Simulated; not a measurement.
**C3H7AlSi: molecular dynamics**

The plan is to follow the molecule's vibrations and see whether its bonds hold. The start is relaxed first. Runs: 82 steps of 1 fs under a Nosé-Hoover thermostat at 1000 K; 120 steps of 4 fs under a Langevin thermostat at 300 K. SMILES of the start: CC1=C[SiH]1[AlH2].

Program: an electronic-structure code. Level of theory: RKS B3LYP-D4/6-31G. These are calculated values, not measurements.

### 1 The structure to begin with

Bond lengths: C1–C2 1.432 Å, C2–C3 1.423 Å, C2–Si4 1.784 Å, C3–Si4 1.720 Å, Si4–Al5 2.394 Å, C1–H6 1.144 Å, C1–H7 1.143 Å, C1–H8 1.060 Å, C3–H9 1.141 Å, Si4–H10 1.428 Å, Al5–H11 1.609 Å, Al5–H12 1.570 Å. Angles (14 of 21 angles, heavy atoms first): C1–C2–C3 146.6°, C1–C2–Si4 149.7°, C3–C2–Si4 63.7°, C2–C3–Si4 68.4°, C2–Si4–C3 47.9°, C2–Si4–Al5 108.7°, C3–Si4–Al5 112.9°, C2–C1–H6 111.9°, C2–C1–H7 109.3°, C2–C1–H8 112.9°, C2–C3–H9 147.5°, Si4–C3–H9 143.9°, C2–Si4–H10 110.9°, C3–Si4–H10 117.0°.

Coordinates:

```xyz
12

C    -1.5143    0.8130    1.0251
C    -0.1678    0.4534    0.6982
C     1.0591   -0.1007    1.1587
Si    1.1511    0.3495   -0.4992
Al    0.6976   -1.4710   -1.9856
H    -1.5552    1.6517    1.8027
H    -2.0196    1.2651    0.1046
H    -2.0908   -0.0096    1.3630
H     1.6635   -0.4989    2.0406
H     1.6772    1.6446   -0.7922
H     0.0343   -2.8138   -1.3967
H     1.1419   -1.3385   -3.4853
```

### 2 Relaxing the start

input.yaml

```yaml
crystal:
  periodic: [false, false, false]
  atoms:
    - { symbol: C, position_ang: [-1.5143, 0.813, 1.0251] }
    - { symbol: C, position_ang: [-0.1678, 0.4534, 0.6982] }
    - { symbol: C, position_ang: [1.0591, -0.1007, 1.1587] }
    - { symbol: Si, position_ang: [1.1511, 0.3495, -0.4992] }
    - { symbol: Al, position_ang: [0.6976, -1.471, -1.9856] }
    - { symbol: H, position_ang: [-1.5552, 1.6517, 1.8027] }
    - { symbol: H, position_ang: [-2.0196, 1.2651, 0.1046] }
    - { symbol: H, position_ang: [-2.0908, -0.0096, 1.363] }
    - { symbol: H, position_ang: [1.6635, -0.4989, 2.0406] }
    - { symbol: H, position_ang: [1.6772, 1.6446, -0.7922] }
    - { symbol: H, position_ang: [0.0343, -2.8138, -1.3967] }
    - { symbol: H, position_ang: [1.1419, -1.3385, -3.4853] }
basis:
  gaussian: { orbitals: "6-31G" }
hamiltonian:
  xc: b3lyp
  dispersion: d4
relax:
  f_tol: 0.02
  max_steps: 40
output:
  orbitals: {}
```

Started as:

```bash
dft run input.yaml --threads 1 --pin off --max-ram 2048MiB --backend cpu --events-out ev --progress --plain --runs-dir out
```

Output, cut to the lines that bear on the results:

```text
Warning: RAYON_NUM_THREADS=1 ignored (pool sized by the plan → 1); use --threads N
[...]
Functional definition: B3LYP
[...]
937 factors; integrals over basis functions are off by at most 2.0e-4 eV
[...]
mean field -17694.12326056 eV, -650.2470363182 hartree, gradient 3.5e-5 eV, S^2 0.000000; 0 other end points of the search recorded, 0 dependent functions left out
[...]
reference -17694.12354976 eV, -650.2470469459 hartree; 26, 26 occupied and 41, 41 virtual orbitals, 937 factors
relax step   1: F+E_penalty+E_count = -17694.56824988 eV  Δ(F+E_penalty+E_count) = +0.000e0 eV  max|allowed force component| = 5.359e0 eV/Å  Δτ_max = 0.0000 Å  (25 SCF iters, accepted)
[...]
relax step   4: F+E_penalty+E_count = -17695.91491699 eV  Δ(F+E_penalty+E_count) = -2.757e-2 eV  max|allowed force component| = 9.952e-2 eV/Å  Δτ_max = 0.0635 Å  (25 SCF iters, accepted)
[...]
relax step   7: F+E_penalty+E_count = -17695.92235128 eV  Δ(F+E_penalty+E_count) = -2.910e-3 eV  max|allowed force component| = 5.539e-2 eV/Å  Δτ_max = 0.0962 Å  (25 SCF iters, accepted)
[...]
relax step  10: F+E_penalty+E_count = -17695.92584800 eV  Δ(F+E_penalty+E_count) = -1.502e-3 eV  max|allowed force component| = 6.639e-2 eV/Å  Δτ_max = 0.0499 Å  (26 SCF iters, accepted)
[...]
relax step  11: F+E_penalty+E_count = -17695.92667441 eV  Δ(F+E_penalty+E_count) = -8.264e-4 eV  max|allowed force component| = 2.755e-1 eV/Å  Δτ_max = 0.1137 Å  (24 SCF iters, accepted)
[...]
relax step  12: F+E_penalty+E_count = -17695.93155939 eV  Δ(F+E_penalty+E_count) = -4.885e-3 eV  max|allowed force component| = 1.706e-1 eV/Å  Δτ_max = 0.0343 Å  (26 SCF iters, accepted)
[...]
937 factors; integrals over basis functions are off by at most 1.9e-4 eV
mean field -17695.52668946 eV, -650.2986113788 hartree, gradient 1.2e-5 eV, S^2 0.000000; 0 other end points of the search recorded, 0 dependent functions left out
[...]
reference -17695.52698145 eV, -650.2986221092 hartree; 26, 26 occupied and 41, 41 virtual orbitals, 937 factors
```

### 3 More of the same log: start relaxed

Output, continued:

```text
relax step  13: F+E_penalty+E_count = -17695.94610413 eV  Δ(F+E_penalty+E_count) = -1.454e-2 eV  max|allowed force component| = 1.383e-1 eV/Å  Δτ_max = 0.2000 Å  (27 SCF iters, accepted)
these checks for a lower state are left out or cut short: starts, cluster_reference, orbital_swaps, neighbouring_geometries, increment
937 factors; integrals over basis functions are off by at most 1.9e-4 eV
mean field -17695.53126396 eV, -650.2987794886 hartree, gradient 5.1e-5 eV, S^2 0.000000; 0 other end points of the search recorded, 0 dependent functions left out
the calculation of the forces begins
reference -17695.53155604 eV, -650.2987902223 hartree; 26, 26 occupied and 41, 41 virtual orbitals, 937 factors
relax step  14: F+E_penalty+E_count = -17695.95057818 eV  Δ(F+E_penalty+E_count) = -4.474e-3 eV  max|allowed force component| = 1.796e-1 eV/Å  Δτ_max = 0.1008 Å  (25 SCF iters, accepted)
these checks for a lower state are left out or cut short: starts, cluster_reference, orbital_swaps, neighbouring_geometries, increment
937 factors; integrals over basis functions are off by at most 1.9e-4 eV
mean field -17695.53231577 eV, -650.2988181421 hartree, gradient 5.5e-5 eV, S^2 0.000000; 0 other end points of the search recorded, 0 dependent functions left out
the calculation of the forces begins
reference -17695.53260754 eV, -650.2988288644 hartree; 26, 26 occupied and 41, 41 virtual orbitals, 937 factors
relax step  15: F+E_penalty+E_count = -17695.95219217 eV  Δ(F+E_penalty+E_count) = -1.614e-3 eV  max|allowed force component| = 3.056e-1 eV/Å  Δτ_max = 0.0866 Å  (25 SCF iters, accepted)
these checks for a lower state are left out or cut short: starts, cluster_reference, orbital_swaps, neighbouring_geometries, increment
937 factors; integrals over basis functions are off by at most 1.9e-4 eV
mean field evaluation 96: about -17695.5266 eV, gradient 5.1e-5 eV
mean field -17695.52655967 eV, -650.2986066091 hartree, gradient 5.1e-5 eV, S^2 0.000000; 0 other end points of the search recorded, 0 dependent functions left out
the calculation of the forces begins
reference -17695.52685152 eV, -650.2986173344 hartree; 26, 26 occupied and 41, 41 virtual orbitals, 937 factors
relax step  16: F+E_penalty+E_count = -17695.94627262 eV  Δ(F+E_penalty+E_count) = +5.920e-3 eV  max|allowed force component| = 3.085e-1 eV/Å  Δτ_max = 0.0684 Å  (26 SCF iters, rejected (line search))
these checks for a lower state are left out or cut short: starts, cluster_reference, orbital_swaps, neighbouring_geometries, increment
937 factors; integrals over basis functions are off by at most 1.9e-4 eV
mean field -17695.53935579 eV, -650.2990768578 hartree, gradient 4.9e-5 eV, S^2 0.000000; 0 other end points of the search recorded, 0 dependent functions left out
the calculation of the forces begins
reference -17695.53964752 eV, -650.2990875789 hartree; 26, 26 occupied and 41, 41 virtual orbitals, 937 factors
relax step  17: F+E_penalty+E_count = -17695.95918867 eV  Δ(F+E_penalty+E_count) = -6.997e-3 eV  max|allowed force component| = 7.919e-2 eV/Å  Δτ_max = 0.0333 Å  (26 SCF iters, accepted)
these checks for a lower state are left out or cut short: starts, cluster_reference, orbital_swaps, neighbouring_geometries, increment
937 factors; integrals over basis functions are off by at most 1.9e-4 eV
mean field -17695.54328567 eV, -650.2992212784 hartree, gradient 5.1e-5 eV, S^2 0.000000; 0 other end points of the search recorded, 0 dependent functions left out
the calculation of the forces begins
reference -17695.54357751 eV, -650.2992320034 hartree; 26, 26 occupied and 41, 41 virtual orbitals, 937 factors
relax step  18: F+E_penalty+E_count = -17695.96343151 eV  Δ(F+E_penalty+E_count) = -4.243e-3 eV  max|allowed force component| = 4.336e-2 eV/Å  Δτ_max = 0.1000 Å  (24 SCF iters, accepted)
these checks for a lower state are left out or cut short: starts, cluster_reference, orbital_swaps, neighbouring_geometries, increment
937 factors; integrals over basis functions are off by at most 1.9e-4 eV
mean field -17695.36149692 eV, -650.2925406651 hartree, gradient 8.2e-5 eV, S^2 0.000000; 0 other end points of the search recorded, 0 dependent functions left out
the calculation of the forces begins
reference -17695.36178952 eV, -650.2925514177 hartree; 26, 26 occupied and 41, 41 virtual orbitals, 937 factors
relax step  19: F+E_penalty+E_count = -17695.78307888 eV  Δ(F+E_penalty+E_count) = +1.804e-1 eV  max|allowed force component| = 2.028e0 eV/Å  Δτ_max = 0.1291 Å  (25 SCF iters, rejected (line search))
these checks for a lower state are left out or cut short: starts, cluster_reference, orbital_swaps, neighbouring_geometries, increment
937 factors; integrals over basis functions are off by at most 1.9e-4 eV
mean field -17695.54522053 eV, -650.2992923831 hartree, gradient 5.0e-5 eV, S^2 0.000000; 0 other end points of the search recorded, 0 dependent functions left out
the calculation of the forces begins
reference -17695.54551285 eV, -650.2993031257 hartree; 26, 26 occupied and 41, 41 virtual orbitals, 937 factors
relax step  20: F+E_penalty+E_count = -17695.96536048 eV  Δ(F+E_penalty+E_count) = -1.929e-3 eV  max|allowed force component| = 1.774e-2 eV/Å  Δτ_max = 0.0646 Å  (24 SCF iters, accepted)
these checks for a lower state are left out or cut short: starts, cluster_reference, orbital_swaps, neighbouring_geometries, increment
937 factors; integrals over basis functions are off by at most 1.9e-4 eV
mean field -17695.54549181 eV, -650.2993023524 hartree, gradient 5.1e-5 eV, S^2 0.000000; 0 other end points of the search recorded, 0 dependent functions left out
the calculation of the forces begins
reference -17695.54578401 eV, -650.2993130906 hartree; 26, 26 occupied and 41, 41 virtual orbitals, 937 factors
relax step  21: F+E_penalty+E_count = -17695.96575782 eV  Δ(F+E_penalty+E_count) = -3.973e-4 eV  max|allowed force component| = 1.109e-1 eV/Å  Δτ_max = 0.0731 Å  (25 SCF iters, accepted)
these checks for a lower state are left out or cut short: starts, cluster_reference, orbital_swaps, neighbouring_geometries, increment
937 factors; integrals over basis functions are off by at most 1.9e-4 eV
mean field -17695.54628346 eV, -650.2993314451 hartree, gradient 5.1e-5 eV, S^2 0.000000; 0 other end points of the search recorded, 0 dependent functions left out
the calculation of the forces begins
reference -17695.54657553 eV, -650.2993421784 hartree; 26, 26 occupied and 41, 41 virtual orbitals, 937 factors
relax step  22: F+E_penalty+E_count = -17695.96654047 eV  Δ(F+E_penalty+E_count) = -7.827e-4 eV  max|allowed force component| = 1.580e-2 eV/Å  Δτ_max = 0.0210 Å  (27 SCF iters, accepted)
937 factors; integrals over basis functions are off by at most 1.9e-4 eV
mean field evaluation 128: about -17695.5463 eV, gradient 5.1e-5 eV
mean field -17695.54628346 eV, -650.2993314451 hartree, gradient 5.1e-5 eV, S^2 0.000000; 1 other end points of the search recorded, 0 dependent functions left out
the calculation of the forces begins
reference -17695.54657553 eV, -650.2993421784 hartree; 26, 26 occupied and 41, 41 virtual orbitals, 937 factors
Total energy: -17695.96683254 eV, -650.3147863386 hartree
Atom 0 at    -1.565859     0.900034     1.216345 Å, force    -0.002026    -0.002822    -0.001508 eV/Å
Atom 1 at    -0.205697     0.520972     0.756943 Å, force     0.015804    -0.007341    -0.000431 eV/Å
Atom 2 at     0.973261     0.117665     1.188772 Å, force    -0.012476     0.006458    -0.011488 eV/Å
Atom 3 at     1.028513     0.298454    -0.724378 Å, force    -0.006087     0.001429    -0.000036 eV/Å
Atom 4 at     0.876770    -1.673444    -2.122461 Å, force    -0.005452     0.002146    -0.002611 eV/Å
Atom 5 at    -1.655732     0.828843     2.307805 Å, force    -0.000957     0.000112    -0.001590 eV/Å
Atom 6 at    -1.804859     1.926962     0.915044 Å, force    -0.000915     0.002448     0.003628 eV/Å
Atom 7 at    -2.324215     0.249482     0.763500 Å, force    -0.001695    -0.000685     0.000920 eV/Å
Atom 8 at     1.488421    -0.124766     2.107303 Å, force     0.004529     0.000358     0.010486 eV/Å
Atom 9 at     1.647361     1.579980    -1.225417 Å, force     0.006206    -0.000652    -0.000016 eV/Å
Atom 10 at     0.191466    -2.993853    -1.517039 Å, force     0.001764    -0.000879     0.001147 eV/Å
Atom 11 at     1.427572    -1.685529    -3.632517 Å, force     0.001306    -0.000572     0.001498 eV/Å
Dipole moment:    -0.175793     0.041120     0.166351 e Å
```

Wall time 4.5 min (1 thread of an x86-64 CPU, shared host); peak memory 0.17 GiB.

The steps of the relaxation:

| step | energy from step 1 (eV) | largest force component (eV/Å) |
| --- | --- | --- |
| 1 | 0.0000 | 5.3591 |
| 2 | -1.0323 | 3.0735 |
| 3 | -1.3191 | 0.8695 |
| 4 | -1.3467 | 0.0995 |
| 5 | -1.3499 | 0.0631 |
| 6 | -1.3512 | 0.0724 |
| 7 | -1.3541 | 0.0554 |
| 8 | -1.3554 | 0.0524 |
| 9 | -1.3561 | 0.0515 |
| 10 | -1.3576 | 0.0664 |
| 11 | -1.3584 | 0.2755 |
| 12 | -1.3633 | 0.1706 |
| 13 | -1.3779 | 0.1383 |
| 14 | -1.3823 | 0.1797 |
| 15 | -1.3839 | 0.3056 |
| 16x | -1.3780 | 0.3085 |
| 17 | -1.3909 | 0.0792 |
| 18 | -1.3952 | 0.0434 |
| 19x | -1.2148 | 2.0284 |
| 20 | -1.3971 | 0.0177 |
| 21 | -1.3975 | 0.1109 |
| 22 | -1.3983 | 0.0158 |

Step 1 is the start. 2 steps were tried and not accepted (marked x).

After: Bond lengths: C1–C2 1.485 Å, C2–C3 1.319 Å, C2–Si4 1.941 Å, C3–Si4 1.922 Å, Si4–Al5 2.422 Å, C1–H6 1.097 Å, C1–H7 1.097 Å, C1–H8 1.097 Å, C3–H9 1.081 Å, Si4–H10 1.509 Å, Al5–H11 1.606 Å, Al5–H12 1.607 Å. Angles (14 of 21 angles, heavy atoms first): C1–C2–C3 142.7°, C1–C2–Si4 148.0°, C3–C2–Si4 69.3°, C2–C3–Si4 70.8°, C2–Si4–C3 39.9°, C2–Si4–Al5 119.6°, C3–Si4–Al5 119.7°, C2–C1–H6 111.5°, C2–C1–H7 110.7°, C2–C1–H8 110.7°, C2–C3–H9 140.6°, Si4–C3–H9 148.6°, C2–Si4–H10 114.6°, C3–Si4–H10 115.0°.

### 4 Run 1

82 steps of 1 fs under a Nosé-Hoover thermostat at 1000 K, from the relaxed start.

input.yaml

```yaml
crystal:
  periodic: [false, false, false]
  atoms:
    - { symbol: C, position_ang: [-1.565859, 0.900034, 1.216345] }
    - { symbol: C, position_ang: [-0.205697, 0.520972, 0.756943] }
    - { symbol: C, position_ang: [0.973261, 0.117665, 1.188772] }
    - { symbol: Si, position_ang: [1.028513, 0.298454, -0.724378] }
    - { symbol: Al, position_ang: [0.87677, -1.673444, -2.122461] }
    - { symbol: H, position_ang: [-1.655732, 0.828843, 2.307805] }
    - { symbol: H, position_ang: [-1.804859, 1.926962, 0.915044] }
    - { symbol: H, position_ang: [-2.324215, 0.249482, 0.7635] }
    - { symbol: H, position_ang: [1.488421, -0.124766, 2.107303] }
    - { symbol: H, position_ang: [1.647361, 1.57998, -1.225417] }
    - { symbol: H, position_ang: [0.191466, -2.993853, -1.517039] }
    - { symbol: H, position_ang: [1.427572, -1.685529, -3.632517] }
basis:
  gaussian: { orbitals: "6-31G" }
hamiltonian:
  xc: b3lyp
  dispersion: d4
md:
  timestep: 1.0
  n_steps: 82
  ensemble: nvt_nose_hoover
  temperature: 1000.0
  initial_velocities: maxwell_boltzmann
  seed: 662865
  nose_hoover: { tau: 50.0, chain_length: 1 }
```

Started as:

```bash
dft run input.yaml --threads 1 --pin off --max-ram 2048MiB --backend cpu --events-out ev --progress --plain --runs-dir out
```

Output, cut to the lines that bear on the results:

```text
Warning: RAYON_NUM_THREADS=1 ignored (pool sized by the plan → 1); use --threads N
[...]
[... 1 set-up line as earlier in the session ...]
[...]
937 factors; integrals over basis functions are off by at most 1.9e-4 eV
[...]
mean field -17695.54628002 eV, -650.2993313186 hartree, gradient 2.8e-5 eV, S^2 0.000000; 0 other end points of the search recorded, 0 dependent functions left out
[...]
reference -17695.54657253 eV, -650.2993420681 hartree; 26, 26 occupied and 41, 41 virtual orbitals, 937 factors
md step     0: t =     0.00 fs  T =  1000.0 K  F+E_penalty+E_count = -17695.96653702 eV  E_kin = 1.292600 eV  conserved = -17694.67393703 eV  (25 SCF iters)
[...]
md step    10: t =    10.00 fs  T =   612.7 K  F+E_penalty+E_count = -17695.45420540 eV  E_kin = 0.791920 eV  conserved = -17694.66946130 eV  (26 SCF iters, 5 dispersion substeps)
[...]
md step    20: t =    20.00 fs  T =   373.4 K  F+E_penalty+E_count = -17695.11753111 eV  E_kin = 0.482598 eV  conserved = -17694.66319801 eV  (26 SCF iters, 5 dispersion substeps)
[...]
md step    30: t =    30.00 fs  T =   533.3 K  F+E_penalty+E_count = -17695.26630391 eV  E_kin = 0.689401 eV  conserved = -17694.66068361 eV  (27 SCF iters, 5 dispersion substeps)
[...]
md step    38: t =    38.00 fs  T =   649.3 K  F+E_penalty+E_count = -17695.32233228 eV  E_kin = 0.839349 eV  conserved = -17694.66093433 eV  (26 SCF iters, 5 dispersion substeps)
md step    39: t =    39.00 fs  T =   567.2 K  F+E_penalty+E_count = -17695.20086397 eV  E_kin = 0.733213 eV  conserved = -17694.65689513 eV  (26 SCF iters, 5 dispersion substeps)
```

### 5 The output, continued: dynamics from the start

The log, continued, cut to the lines that bear on the results:

```text
md step    40: t =    40.00 fs  T =   533.0 K  F+E_penalty+E_count = -17695.14492112 eV  E_kin = 0.688968 eV  conserved = -17694.65565352 eV  (26 SCF iters, 5 dispersion substeps)
[...]
md step    50: t =    50.00 fs  T =   480.1 K  F+E_penalty+E_count = -17694.93943432 eV  E_kin = 0.620590 eV  conserved = -17694.65348576 eV  (26 SCF iters, 5 dispersion substeps)
[...]
md step    60: t =    60.00 fs  T =   428.3 K  F+E_penalty+E_count = -17694.73003023 eV  E_kin = 0.553579 eV  conserved = -17694.65357414 eV  (26 SCF iters, 5 dispersion substeps)
[...]
md step    70: t =    70.00 fs  T =   675.7 K  F+E_penalty+E_count = -17694.86454837 eV  E_kin = 0.873460 eV  conserved = -17694.65759699 eV  (26 SCF iters, 5 dispersion substeps)
[...]
Atom 2 at     0.992218     0.300853     1.206186 Å, force     0.090972    -1.153481     0.016236 eV/Å
Atom 3 at     1.005339     0.201554    -0.698645 Å, force     0.057285     0.105096     0.273118 eV/Å
Atom 4 at     0.866530    -1.655191    -2.184534 Å, force    -0.155932    -1.792732    -0.557716 eV/Å
Atom 5 at    -1.647030     0.217973     2.162316 Å, force     0.319507     0.276332     1.376146 eV/Å
Atom 6 at    -1.964178     1.832958     1.382077 Å, force     0.192034     0.006518     0.284902 eV/Å
Atom 7 at    -2.481676     0.225127     0.699643 Å, force     2.615826     1.500145     0.225200 eV/Å
Atom 8 at     1.301699    -0.215616     2.088674 Å, force     0.361995     0.097902     0.667684 eV/Å
Atom 9 at     2.167647     0.920138    -1.214289 Å, force     0.304259     1.168993    -0.356902 eV/Å
Atom 10 at    -0.140140    -3.049328    -1.902990 Å, force     0.665040     1.008660    -0.300073 eV/Å
Atom 11 at     1.948763    -1.698858    -3.520489 Å, force    -0.760097     0.107855     0.820521 eV/Å
Dipole moment:    -0.312116     0.039615     0.254213 e Å
```

Run time: 15 min. Hardware: 1 thread of an x86-64 CPU, shared host; peak memory 0.24 GiB.

### 6 The trajectory

One step in 6; energies are changes from step 0:

| time (fs) | T (K) | potential energy change (meV/atom) | conserved energy change (meV/atom) |
| --- | --- | --- | --- |
| 0.0 | 1000 | 0.0 | 0.00 |
| 6.0 | 566 | 48.1 | 1.13 |
| 12.0 | 480 | 57.9 | 0.90 |
| 18.0 | 242 | 84.9 | 1.31 |
| 24.0 | 377 | 72.5 | 1.47 |
| 30.0 | 533 | 58.4 | 1.10 |
| 36.0 | 757 | 39.2 | 0.44 |
| 42.0 | 628 | 59.5 | 0.90 |
| 48.0 | 692 | 59.4 | 0.61 |
| 54.0 | 634 | 72.1 | 0.53 |
| 60.0 | 428 | 103.0 | 1.70 |
| 66.0 | 732 | 78.4 | 1.36 |
| 72.0 | 581 | 106.0 | 2.08 |
| 78.0 | 792 | 95.6 | 1.78 |
| 82.0 | 807 | 104.0 | 2.21 |

time (fs), T (K) and a bar:
```
      0.0       1000 ##############################
      4.0        709 ##################
      7.0        509 ###########
     11.0        586 ##############
     14.0        337 ####
     18.0        242 
     21.0        445 ########
     25.0        408 #######
     29.0        453 ########
     32.0        687 ##################
     36.0        757 ####################
     39.0        567 #############
     43.0        674 #################
     46.0        687 ##################
     50.0        480 #########
     53.0        598 ##############
     57.0        632 ###############
     61.0        386 ######
     64.0        704 ##################
     68.0        739 ####################
     71.0        599 ##############
     75.0        862 #########################
     78.0        792 ######################
     82.0        807 ######################
```

(Part 1 of 2 ends here.)
